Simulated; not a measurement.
# Cd2P3Br: one candidate structure, part 3 of 3

Aim: relax Cd2P3Br from this start, ScCo3B2 type (P6/mmm, No. 191), and see where it ends.

DFT PBE, scalar-relativistic, plane waves, PAW.

## 4. Changing settings: occupations.method tetrahedron, chi_scale 0.0, width left out

input.yaml reads:

```yaml
crystal:
  lattice:
    - [5.2825573338, 0.0, 0.0]
    - [-2.6412786669, 4.574828848, 0.0]
    - [0.0, 0.0, 5.043702006]
  atoms:
    - { symbol: Cd, position: [0.3333333333, 0.6666666667, 0.0] }
    - { symbol: Cd, position: [0.6666666667, 0.3333333333, 0.0] }
    - { symbol: P, position: [0.5, 0.0, 0.5] }
    - { symbol: P, position: [0.5, 0.5, 0.5] }
    - { symbol: P, position: [0.0, 0.5, 0.5] }
    - { symbol: Br, position: [0.0, 0.0, 0.0] }
basis:
  ecutwfc: 420
kpoints:
  mp_grid: { grid: [6, 6, 10] }
hamiltonian:
  xc: pbe
scf:
  occupations: { method: tetrahedron }
  initial_density: { chi_scale: 0.0 }
output:
  forces: true
  eigenvalues: true
  stress: true
```

Run with:

```bash
dft run input.yaml --threads 1 --pin off --max-ram 2560MiB --backend cpu --events-out ev --progress --plain --runs-dir out
```

The log of the run, cut to the lines that bear on the results:

```text
Warning: output.forces, output.stress, relax.cell or npt_langevin: where a Kohn–Sham band that disperses or a degenerate level is filled in part under the method tetrahedron, the forces or the stress that this run publishes need not agree with its energy (scf.occupations.method in the [...]
Warning: RAYON_NUM_THREADS=1 ignored (pool sized by the plan → 1); use --threads N
[...]
Pseudopotentials: kind: paw
Pseudopotential: Cd, paw, valence charge 20, recommended cutoff 420 eV (normal), Cd.paw
Pseudopotential: P, paw, valence charge 5, recommended cutoff 420 eV (normal), P.paw
[...]
Fermi energy:    9.670509 eV
[...]
--- Forces (eV/Å), atoms counted from 1 ---
  atom   1  Cd     0.00000000     0.00000000    -0.00000000
  atom   2  Cd     0.00000000    -0.00000000     0.00000000
  atom   3  P     -0.00000000     0.00000000     0.00000000
  atom   4  P      0.00000000     0.00000000     0.00000000
  atom   5  P      0.00000000     0.00000000     0.00000000
  atom   6  Br     0.00000000    -0.00000000     0.00000000
[...]
--- Stress (GPa, compression-positive) ---
        0.140957       0.000000       0.000000
        0.000000       0.140957      -0.000000
        0.000000      -0.000000      -0.072895
  P = ⅓ Tr σ = 0.0697 GPa (0.697 kbar)
--- Band table (eV; the first three rows and the last of 42) ---
[...]
```

It took 14 s on 1 thread of Arm Neoverse V2, shared host; peak memory 0.42 GiB.

| run | ending | energy change | pressure (GPa) | gap (eV) | force (eV/Å) | cycles | time |
| --- | --- | --- | --- | --- | --- | --- | --- |
| step 3 | converged | 0 | 0.0 | 0.00 | 0.00 | - | 3.8 min |
| variant | converged | -0.5 meV/atom (σ→0) | 0.1 | 0.00 | 0.00 | 9 | 14 s |

Changing the smearing and start hardly moves the energy: -0.5 meV/atom.

## 5. Relaxing again on a mesh for the new cell (candidate A)

input.yaml reads:

```yaml
crystal:
  lattice:
    - [5.2825573338, 0.0, 0.0]
    - [-2.6412786669, 4.574828848, 0.0]
    - [0.0, 0.0, 5.043702006]
  atoms:
    - { symbol: Cd, position: [0.3333333333, 0.6666666667, 0.0] }
    - { symbol: Cd, position: [0.6666666667, 0.3333333333, 0.0] }
    - { symbol: P, position: [0.5, 0.0, 0.5] }
    - { symbol: P, position: [0.5, 0.5, 0.5] }
    - { symbol: P, position: [0.0, 0.5, 0.5] }
    - { symbol: Br, position: [0.0, 0.0, 0.0] }
basis:
  ecutwfc: 420
kpoints:
  mp_grid: { grid: [12, 12, 8] }
hamiltonian:
  xc: pbe
scf:
  occupations: { method: gaussian, width: 0.1 }
output:
  forces: true
  stress: true
  eigenvalues: true
relax:
  adjacent_minimum: "off"
  f_tol: 0.01
  max_steps: 80
  cell: { stress_tol: 0.05 }
```

Run with:

```bash
dft run input.yaml --threads 1 --pin off --max-ram 2560MiB --backend cpu --events-out ev --progress --plain --runs-dir out
```

The log of the run:

```text
Warning: RAYON_NUM_THREADS=1 ignored (pool sized by the plan → 1); use --threads N
[... 10 set-up lines as earlier in the session ...]
Crystal: 6 atoms, lattice volume = 121.890 Å³
Basis set: ecut = 420 eV, 2387 PW (Γ), exchange–correlation on 72×72×72 points (8 copies of the dense FFT grid, shifted against one another)
Bands: 38, of which v1, the nominal top of the filled ones, is band 31 counted from 1 (30 counted from 0)
[... 1 set-up line as earlier in the session ...]
Space group: P6/mmm (ITA 191), of the structure as read, at distance tolerance 5.0e-5 Å
k-points: 95 of 1152
[... 10 set-up lines as earlier in the session ...]
SCF iter   1: F=—  HF=-21557.344881 eV  |F-HF|=—  |Δ(HF+E_count)|=         —  Δρ=3.21e-3  dr2=2.82e-2  ethr=1.77e-3  ⟨swp⟩=7.5  Hψ=15635  notcnv=0  defer=4
preconditioner: auto → LDOS  [metal: Δε(μ)=0.011 eV  Ē_g=9.905 eV  σ=0.100 eV  W_gap=0.06  n_scr=26 (ndim 8)  ℏωp=22.8 eV  f_vac=0.011  D(μ)=4.04/eV (n_scr^D=26)  β→1.0]
SCF iter   2: F=—  HF=-21557.336498 eV  |F-HF|=—  |Δ(HF+E_count)|=   8.38e-3  Δρ=1.15e-3  dr2=1.24e-3  ethr=4.55e-5  ⟨swp⟩=2.1  Hψ=6584  notcnv=0  defer=13
preconditioner: auto → Kerker (q_TF=auto, 2.438 Å⁻¹)  [metal: Δε(μ)=0.006 eV  Ē_g=9.903 eV  σ=0.100 eV  W_gap=0.03  n_scr=26 (ndim 8)  ℏωp=22.8 eV  f_vac=0.010  D(μ)=4.06/eV (n_scr^D=26)  β→0.5]
SCF iter   3: F=—  HF=-21557.336475 eV  |F-HF|=—  |Δ(HF+E_count)|=   2.22e-5  Δρ=4.29e-4  dr2=2.84e-4  ethr=1.99e-6  ⟨swp⟩=2.0  Hψ=5622  notcnv=0  defer=13
SCF iter   4: F=—  HF=-21557.336450 eV  |F-HF|=—  |Δ(HF+E_count)|=   2.50e-5  Δρ=1.26e-4  dr2=2.47e-5  ethr=4.58e-7  ⟨swp⟩=2.0  Hψ=5619  notcnv=0  defer=13
SCF iter   5: F=—  HF=-21557.336472 eV  |F-HF|=—  |Δ(HF+E_count)|=   2.17e-5  Δρ=5.70e-5  dr2=5.38e-6  ethr=3.99e-8  ⟨swp⟩=2.4  Hψ=6124  notcnv=0  defer=13
SCF iter   6: F=—  HF=-21557.336475 eV  |F-HF|=—  |Δ(HF+E_count)|=   3.29e-6  Δρ=1.92e-5  dr2=9.80e-7  ethr=8.68e-9  ⟨swp⟩=2.0  Hψ=5445  notcnv=0  defer=13
SCF iter   7: F=—  HF=-21557.336476 eV  |F-HF|=—  |Δ(HF+E_count)|=   4.03e-7  Δρ=9.03e-6  dr2=1.53e-7  ethr=1.58e-9  ⟨swp⟩=2.0  Hψ=5589  notcnv=0  defer=13
SCF iter   8: F=-21557.336476 eV  HF=-21557.336476 eV  |F-HF|=3.83e-9  |Δ(HF+E_count)|=   1.52e-7  Δρ=2.13e-6  dr2=6.60e-9  ethr=1.61e-10  ⟨swp⟩=11.6  Hψ=17624  notcnv=0
SCF 1 converged in 8 iterations: F = -21557.336476 eV  dr2 = 6.60e-9
relax step   1: F+E_penalty+E_count = -21557.33647586 eV  Δ(F+E_penalty+E_count) = +0.000e0 eV  max|allowed force component| = 1.110e-16 eV/Å  Δτ_max = 0.0000 Å  P = +0.032 GPa  Ω = 121.890 Å³  (8 SCF iters, dr2 threshold 1.00e-7 eV, accepted)
Crystal: 6 atoms, lattice volume = 122.275 Å³
[... 2 set-up lines as earlier in the session ...]
iter 1 solved again at ethr=8.75e-7 eV; its pass at ethr=3.10e-3 eV (dr2=5.42e-4 eV) is discarded
SCF iter   1: F=—  HF=-21557.342830 eV  |F-HF|=—  |Δ(HF+E_count)|=         —  Δρ=4.79e-4  dr2=4.53e-4  ethr=8.75e-7  ⟨swp⟩=3.4  Hψ=20359  notcnv=0
preconditioner: auto → Kerker (q_TF=auto, 2.436 Å⁻¹)  [metal: Δε(μ)=0.024 eV  Ē_g=9.908 eV  σ=0.100 eV  W_gap=0.14  n_scr=26 (ndim 8)  ℏωp=22.8 eV  f_vac=0.010  D(μ)=4.06/eV (n_scr^D=26)]
SCF iter   2: F=—  HF=-21557.342781 eV  |F-HF|=—  |Δ(HF+E_count)|=   4.90e-5  Δρ=2.95e-4  dr2=2.00e-4  ethr=7.31e-7  ⟨swp⟩=1.0  Hψ=3610  notcnv=0
SCF iter   3: F=—  HF=-21557.342733 eV  |F-HF|=—  |Δ(HF+E_count)|=   4.76e-5  Δρ=5.60e-5  dr2=6.37e-6  ethr=3.22e-7  ⟨swp⟩=2.0  Hψ=5361  notcnv=0
SCF iter   4: F=—  HF=-21557.342732 eV  |F-HF|=—  |Δ(HF+E_count)|=   1.35e-6  Δρ=1.78e-5  dr2=1.10e-6  ethr=1.03e-8  ⟨swp⟩=2.0  Hψ=5704  notcnv=0
iter 5 did not close the SCF: its close was put off for the readings that it lacked (scf_convergence_deferred on its scf_iter line)
SCF iter   5: F=-21557.342732 eV  HF=-21557.342732 eV  |F-HF|=9.79e-9  |Δ(HF+E_count)|=   2.33e-7  Δρ=7.65e-6  dr2=1.47e-7  ethr=1.78e-9  ⟨swp⟩=2.7  Hψ=6058  notcnv=0
SCF iter   6: F=-21557.342732 eV  HF=-21557.342732 eV  |F-HF|=1.46e-9  |Δ(HF+E_count)|=   2.35e-8  Δρ=3.70e-6  dr2=2.45e-8  ethr=2.37e-10  ⟨swp⟩=4.7  Hψ=16209  notcnv=0
SCF 2 converged in 6 iterations: F = -21557.342732 eV  dr2 = 2.45e-8
relax step   2: F+E_penalty+E_count = -21557.34273178 eV  Δ(F+E_penalty+E_count) = -6.256e-3 eV  max|allowed force component| = 2.961e-16 eV/Å  Δτ_max = 0.0000 Å  P = -0.184 GPa  Ω = 122.275 Å³  energy of the carried Pulay correction = -9.786e-5 eV  (6 SCF iters, dr2 threshold 6.00e-7 eV, accepted)
Crystal: 6 atoms, lattice volume = 120.914 Å³
Basis set: ecut = 420 eV, 2399 PW (Γ), exchange–correlation on 72×72×72 points (8 copies of the dense FFT grid, shifted against one another)
iter 1 solved again at ethr=7.31e-6 eV; its pass at ethr=3.10e-3 eV (dr2=4.53e-3 eV) is discarded
SCF iter   1: F=—  HF=-21557.345567 eV  |F-HF|=—  |Δ(HF+E_count)|=         —  Δρ=1.23e-3  dr2=4.45e-3  ethr=7.31e-6  ⟨swp⟩=2.9  Hψ=19590  notcnv=0
preconditioner: auto → LDOS  [metal: Δε(μ)=0.007 eV  Ē_g=9.986 eV  σ=0.100 eV  W_gap=0.04  n_scr=28 (ndim 8)  ℏωp=22.9 eV  f_vac=0.010  D(μ)=4.17/eV (n_scr^D=28)  β→1.0]
SCF iter   2: F=—  HF=-21557.344378 eV  |F-HF|=—  |Δ(HF+E_count)|=   1.19e-3  Δρ=4.46e-4  dr2=2.20e-4  ethr=7.18e-6  ⟨swp⟩=2.0  Hψ=5691  notcnv=0
SCF iter   3: F=—  HF=-21557.344367 eV  |F-HF|=—  |Δ(HF+E_count)|=   1.13e-5  Δρ=2.17e-4  dr2=4.88e-5  ethr=3.55e-7  ⟨swp⟩=3.0  Hψ=7854  notcnv=0
SCF iter   4: F=—  HF=-21557.344358 eV  |F-HF|=—  |Δ(HF+E_count)|=   9.41e-6  Δρ=9.23e-5  dr2=8.63e-6  ethr=7.87e-8  ⟨swp⟩=2.2  Hψ=6448  notcnv=0
SCF iter   5: F=—  HF=-21557.344356 eV  |F-HF|=—  |Δ(HF+E_count)|=   1.81e-6  Δρ=2.49e-5  dr2=7.38e-7  ethr=1.39e-8  ⟨swp⟩=2.5  Hψ=6444  notcnv=0
SCF iter   6: F=-21557.344356 eV  HF=-21557.344356 eV  |F-HF|=1.77e-8  |Δ(HF+E_count)|=   1.44e-8  Δρ=5.66e-6  dr2=4.76e-8  ethr=7.77e-10  ⟨swp⟩=7.2  Hψ=14894  notcnv=0
SCF 3 converged in 6 iterations: F = -21557.344356 eV  dr2 = 4.76e-8
relax step   3: F+E_penalty+E_count = -21557.34435574 eV  Δ(F+E_penalty+E_count) = -1.624e-3 eV  max|allowed force component| = 7.141e-17 eV/Å  Δτ_max = 0.0000 Å  P = +0.581 GPa  Ω = 120.914 Å³  energy of the carried Pulay correction = +1.991e-4 eV  (6 SCF iters, dr2 threshold 4.82e-7 eV, accepted)
Crystal: 6 atoms, lattice volume = 122.056 Å³
Basis set: ecut = 420 eV, 2411 PW (Γ), exchange–correlation on 72×72×72 points (8 copies of the dense FFT grid, shifted against one another)
iter 1 solved again at ethr=2.10e-6 eV; its pass at ethr=3.10e-3 eV (dr2=1.30e-3 eV) is discarded
SCF iter   1: F=—  HF=-21557.346883 eV  |F-HF|=—  |Δ(HF+E_count)|=         —  Δρ=5.76e-4  dr2=1.29e-3  ethr=2.10e-6  ⟨swp⟩=2.4  Hψ=19458  notcnv=0
preconditioner: auto → LDOS  [metal: Δε(μ)=0.002 eV  Ē_g=9.933 eV  σ=0.100 eV  W_gap=0.01  n_scr=26 (ndim 8)  ℏωp=22.8 eV  f_vac=0.011  D(μ)=4.24/eV (n_scr^D=28)  β→1.0]
SCF iter   2: F=—  HF=-21557.346528 eV  |F-HF|=—  |Δ(HF+E_count)|=   3.55e-4  Δρ=1.91e-4  dr2=4.10e-5  ethr=2.08e-6  ⟨swp⟩=2.0  Hψ=4463  notcnv=0
SCF iter   3: F=—  HF=-21557.346545 eV  |F-HF|=—  |Δ(HF+E_count)|=   1.68e-5  Δρ=5.05e-5  dr2=4.08e-6  ethr=6.61e-8  ⟨swp⟩=2.0  Hψ=5800  notcnv=0
SCF iter   4: F=—  HF=-21557.346546 eV  |F-HF|=—  |Δ(HF+E_count)|=   9.05e-7  Δρ=3.63e-5  dr2=1.23e-6  ethr=9.68e-10  ⟨swp⟩=8.6  Hψ=17663  notcnv=0
SCF iter   5: F=-21557.346546 eV  HF=-21557.346546 eV  |F-HF|=1.59e-8  |Δ(HF+E_count)|=   3.29e-7  Δρ=7.61e-6  dr2=7.08e-8  ethr=9.68e-10  ⟨swp⟩=5.2  Hψ=13813  notcnv=0
SCF 4 converged in 5 iterations: F = -21557.346546 eV  dr2 = 7.08e-8
relax step   4: F+E_penalty+E_count = -21557.34654587 eV  Δ(F+E_penalty+E_count) = -2.190e-3 eV  max|allowed force component| = 2.220e-16 eV/Å  Δτ_max = 0.0000 Å  P = -0.052 GPa  Ω = 122.056 Å³  energy of the carried Pulay correction = -6.031e-5 eV  (5 SCF iters, dr2 threshold 6.00e-7 eV, accepted)
Crystal: 6 atoms, lattice volume = 121.960 Å³
iter 1 solved again at ethr=1.81e-8 eV; its pass at ethr=3.10e-3 eV (dr2=1.12e-5 eV) is discarded
SCF iter   1: F=—  HF=-21557.346581 eV  |F-HF|=—  |Δ(HF+E_count)|=         —  Δρ=5.24e-5  dr2=9.67e-6  ethr=1.81e-8  ⟨swp⟩=3.0  Hψ=18460  notcnv=0
preconditioner: auto → LDOS  [metal: Δε(μ)=0.008 eV  Ē_g=9.932 eV  σ=0.100 eV  W_gap=0.04  n_scr=26 (ndim 8)  ℏωp=22.8 eV  f_vac=0.011  D(μ)=4.24/eV (n_scr^D=28)  β→1.0]
SCF iter   2: F=—  HF=-21557.346592 eV  |F-HF|=—  |Δ(HF+E_count)|=   1.14e-5  Δρ=1.62e-5  dr2=2.85e-7  ethr=1.56e-8  ⟨swp⟩=2.0  Hψ=4757  notcnv=0
SCF iter   3: F=—  HF=-21557.346592 eV  |F-HF|=—  |Δ(HF+E_count)|=   7.43e-9  Δρ=3.61e-6  dr2=2.89e-8  ethr=1.75e-11  ⟨swp⟩=8.1  Hψ=17409  notcnv=0
SCF iter   4: F=-21557.346592 eV  HF=-21557.346592 eV  |F-HF|=3.19e-9  |Δ(HF+E_count)|=   2.73e-9  Δρ=1.41e-6  dr2=4.87e-9  ethr=1.75e-11  ⟨swp⟩=5.0  Hψ=12539  notcnv=0
SCF 5 converged in 4 iterations: F = -21557.346592 eV  dr2 = 4.87e-9
relax step   5: F+E_penalty+E_count = -21557.34659218 eV  Δ(F+E_penalty+E_count) = -4.631e-5 eV  max|allowed force component| = 1.449e-16 eV/Å  Δτ_max = 0.0000 Å  P = +0.000 GPa  Ω = 121.960 Å³  energy of the carried Pulay correction = -3.859e-5 eV  (4 SCF iters, dr2 threshold 1.09e-8 eV, accepted)
Initial wavefunctions: pseudopotential atomic-orbital guess (no wavefunctions were taken with the density)
iter 1 solved again at ethr=2.07e-7 eV; its pass at ethr=3.10e-3 eV (dr2=1.28e-4 eV) is discarded
SCF iter   1: F=—  HF=-21557.346650 eV  |F-HF|=—  |Δ(HF+E_count)|=         —  Δρ=3.41e-5  dr2=2.16e-7  ethr=2.07e-7  ⟨swp⟩=4.1  Hψ=26752  notcnv=0
SCF iter   2: F=—  HF=-21557.346663 eV  |F-HF|=—  |Δ(HF+E_count)|=   1.32e-5  Δρ=3.49e-6  dr2=7.52e-9  ethr=3.49e-10  ⟨swp⟩=3.0  Hψ=7896  notcnv=0
SCF iter   3: F=—  HF=-21557.346663 eV  |F-HF|=—  |Δ(HF+E_count)|=   2.14e-9  Δρ=1.10e-6  dr2=1.13e-9  ethr=1.21e-11  ⟨swp⟩=2.2  Hψ=6646  notcnv=0
SCF iter   4: F=—  HF=-21557.346663 eV  |F-HF|=—  |Δ(HF+E_count)|=  1.31e-10  Δρ=6.69e-7  dr2=4.02e-10  ethr=1.83e-12  ⟨swp⟩=3.0  Hψ=7375  notcnv=0
SCF iter   5: F=-21557.346663 eV  HF=-21557.346663 eV  |F-HF|=2.91e-11  |Δ(HF+E_count)|=  1.06e-10  Δρ=2.21e-7  dr2=4.63e-11  ethr=1.00e-12  ⟨swp⟩=6.2  Hψ=17984  notcnv=0
SCF 6 converged in 5 iterations: F = -21557.346663 eV  dr2 = 4.63e-11
relax step   6: F+E_penalty+E_count = -21557.34666338 eV  Δ(F+E_penalty+E_count) = -7.120e-5 eV  max|allowed force component| = 1.604e-16 eV/Å  Δτ_max = 0.0000 Å  P = +0.000 GPa  Ω = 121.960 Å³  stress off target by 5.71e-3 GPa  SCF on the basis re-selected at this cell (its energy is not comparable with the rows above)  (5 SCF iters)
basis re-selected at this cell: Δ(F+E_penalty+E_count) = -7.120e-5 eV, ΔP = +0.000 GPa vs the last step (what re-selecting the basis moved, of the pressure what is left beyond the Pulay correction that the steps carried, after the strain that the cell walked since its last selection, with what the two solves' SCF thresholds leave and, on support functions, any second-order correction that the steps lacked; it is no measure of the basis error at this ecutwfc). This SCF's stress stands 5.71e-3 GPa from its target on what of the cell is left free (relax.cell.stress_tol is 5.00e-2 GPa) and its largest allowed force component is 1.60e-16 eV/Å (relax.f_tol is 1.00e-2 eV/Å): within both
SCF converged after 5 iterations
Free energy (F): -21557.346663 eV
Harris-Foulkes:  -21557.346663 eV  (|F-HF|=2.91e-11)
Internal energy: -21557.325467 eV  (E = F + TS)
E sigma→0 (E₀):  -21557.336065 eV
Entropy (-TS):   -0.021197 eV (-3.533 meV/atom)
Fermi energy:    9.720044 eV
--- Per-component energies (eV) ---
  E_band       = -893.864212
  E_kinetic    = 1346.614059
  E_local      = -8501.585675  (includes V_loc(G=0)·N_el)
  E_nonlocal   = 238.480038
  E_hartree    = 3931.047680
  E_xc         = -798.709318
  E_vxc        = -724.634168  (∫ρ·V_xc dr)
  E_paw        = -12121.233997  (= ΣΔE_a)
  E_vpaw       = -1114.834478  (= ΣTr[D̂ρ^β])
  E_aug_tail   = 0.000036  (compensation charges beyond the density's cutoff)
  E_ewald      = -5651.938290
  E_smearing   = -0.021197  (= −TS)
  E_closure    = 0.000000  (closes the sum)
  Σ components = -21557.346663   (vs F -21557.346663, Δ=0.00e0)
--- Forces (eV/Å), atoms counted from 1 ---
  atom   1  Cd    -0.00000000     0.00000000    -0.00000000
  atom   2  Cd     0.00000000    -0.00000000     0.00000000
  atom   3  P     -0.00000000     0.00000000     0.00000000
  atom   4  P     -0.00000000    -0.00000000     0.00000000
  atom   5  P      0.00000000     0.00000000     0.00000000
  atom   6  Br     0.00000000    -0.00000000     0.00000000
  max |Σ_I F_I| component: 3.70e-17 eV/Å
--- Stress (GPa, compression-positive) ---
       -0.002465      -0.000000       0.000000
       -0.000000      -0.002465      -0.000000
        0.000000      -0.000000       0.005714
  P = ⅓ Tr σ = 0.0003 GPa (0.003 kbar)
--- Band table (eV; the first three rows and the last of 95) ---
  k-point 0: bands = ["-93.0231", "-93.0207", "-54.1070", "-54.1070", "-54.0862", "-54.0862", "-54.0677", "-54.0643", "-5.7457", "-3.2221", "0.7697", "0.7697", "0.7991", "0.7991", "0.8386", "0.8692", "0.8692", "1.0343", "1.2250", "1.2250", "1.9354", "1.9354", "3.7055", "4.4623", "5.5530", "5.5530", "6.6375", "7.4696", "7.4696", "7.8911", "10.1845", "10.1845", "11.9614", "11.9614", "12.3857", "12.8641", "13.4327", "14.5760"]
  k-point 1: bands = ["-93.0231", "-93.0207", "-54.1069", "-54.1069", "-54.0862", "-54.0862", "-54.0677", "-54.0643", "-5.7337", "-3.2163", "0.6648", "0.6648", "0.8392", "0.8392", "0.8715", "0.8715", "0.8833", "0.9999", "1.2201", "1.2201", "2.0457", "2.0457", "3.6399", "4.2052", "5.6106", "5.6106", "6.7849", "7.3734", "7.3734", "8.1914", "9.7215", "9.7215", "11.5390", "12.5294", "12.5294", "13.6236", "14.0092", "14.5816"]
  k-point 2: bands = ["-93.0231", "-93.0207", "-54.1069", "-54.1069", "-54.0862", "-54.0862", "-54.0678", "-54.0643", "-5.7043", "-3.2019", "0.5205", "0.5205", "0.8559", "0.8559", "0.8772", "0.8772", "0.9107", "1.0009", "1.2082", "1.2082", "2.2894", "2.2894", "3.4710", "3.7814", "5.7782", "5.7782", "6.8178", "7.1162", "7.1162", "9.0056", "9.0056", "9.1872", "10.8026", "13.5412", "13.5412", "14.0914", "14.5953", "15.5478"]
  k-point 94: bands = ["-93.0219", "-93.0219", "-54.1087", "-54.0966", "-54.0966", "-54.0844", "-54.0660", "-54.0660", "-5.5745", "-1.7143", "-1.7143", "0.0398", "0.6276", "0.7629", "0.7629", "1.1022", "1.1022", "1.1318", "1.1318", "1.2800", "1.5255", "2.1538", "3.3589", "3.3589", "6.3921", "7.1931", "7.1931", "8.0960", "8.0960", "8.1282", "9.2928", "11.8466", "11.8466", "12.1829", "12.7688", "12.7688", "14.6161", "14.7540"]
--- Relaxed structure (5 steps of the walk, 5 accepted, 1 SCFs on fresh bases) ---
  F+E_penalty+E_count = -21557.34666338 eV   max|allowed force component| = 1.604e-16 eV/Å   (the final SCF, on the basis selected at the relaxed cell)
  cell:  # Å, volume = 121.9596 Å³
    - [5.229340788157635, -1.5047463588899887e-33, -2.7359024707090706e-34]
    - [-2.6146703940788174, 4.52874196759065, 9.281782426340558e-19]
    - [-2.6121963109555863e-34, 1.0233070175589283e-18, 5.149815101444143]
  atoms:
    - { symbol: Cd, position: [0.3333333333333333, 0.6666666666666667, 9.388908478887775e-34] }
    - { symbol: Cd, position: [0.6666666666666667, 0.3333333333333333, -9.509279100411977e-34] }
    - { symbol: P, position: [0.5, 2.407412430484045e-35, 0.5] }
    - { symbol: P, position: [0.5, 0.5, 0.5] }
    - { symbol: P, position: [-5.648958501511516e-20, 0.5, 0.5] }
    - { symbol: Br, position: [-6.778086590116261e-35, 1.0524601074558747e-35, -1.6573284720700667e-38] }
```

It took 2.9 min on 1 thread of Arm Neoverse V2, shared host; peak memory 0.59 GiB.

Relaxation path:

| step | energy from step 1 (eV/cell) | largest force component (eV/Å) | pressure (GPa) | volume (Å³) |
| --- | --- | --- | --- | --- |
| 1 | 0.0000 | 0.0000 | 0.03 | 121.89 |
| 2 | -0.0063 | 0.0000 | -0.18 | 122.27 |
| 3 | -0.0079 | 0.0000 | 0.58 | 120.91 |
| 4 | -0.0101 | 0.0000 | -0.05 | 122.06 |
| 5 | -0.0101 | 0.0000 | 0.00 | 121.96 |
| 6 | -0.0102 | 0.0000 | 0.00 | 121.96 |

Step 1 is the start. Step 6 repeats the geometry before it on a plane-wave basis chosen anew for that cell, so its energy need not be comparable with the rows above.

|  | before | after | change |
| --- | --- | --- | --- |
| a (Å) | 5.283 | 5.229 | -1.0 % |
| b (Å) | 5.283 | 5.229 | -1.0 % |
| c (Å) | 5.044 | 5.150 | +2.1 % |
| volume (Å³/atom) | 20.32 | 20.33 | +0.1 % |
| shortest distance (Å) | 2.641 | 2.615 | -1.0 % |
| space group (0.01 Å) | P6/mmm | P6/mmm | same |

Forces and stress were held to the start's 24 operations: a distortion of lower symmetry was not tested.

## 6. Results

What follows sums up all 3 parts.

Formation energies count from the elements, computed with the same settings in runs not shown here.

Rows marked E are candidates relaxed earlier by the same steps.

```
candidate                           start  space group at the end  atoms  volume (Å³/atom)  energy above the lowest (meV/atom)  gap on the mesh (eV)  formation energy (eV/atom)
       E1  Li3LaBi2 type (P-3m1, No. 164)                   P-3m1      6             20.65                                 0.0                  0.00                      -0.034
        A  ScCo3B2 type (P6/mmm, No. 191)                  P6/mmm      6             20.33                               329.4                  0.00                      +0.295
```

**Reading.** E1 (P-3m1) is lowest, 329 meV/atom under A. Other structures, not tried here, may lie lower. With -0.03 eV/atom the lowest lies under the elements, which doesn't yet make it stable against other compounds of them. The final runs have no spin polarisation, so a magnetic state may lie lower.
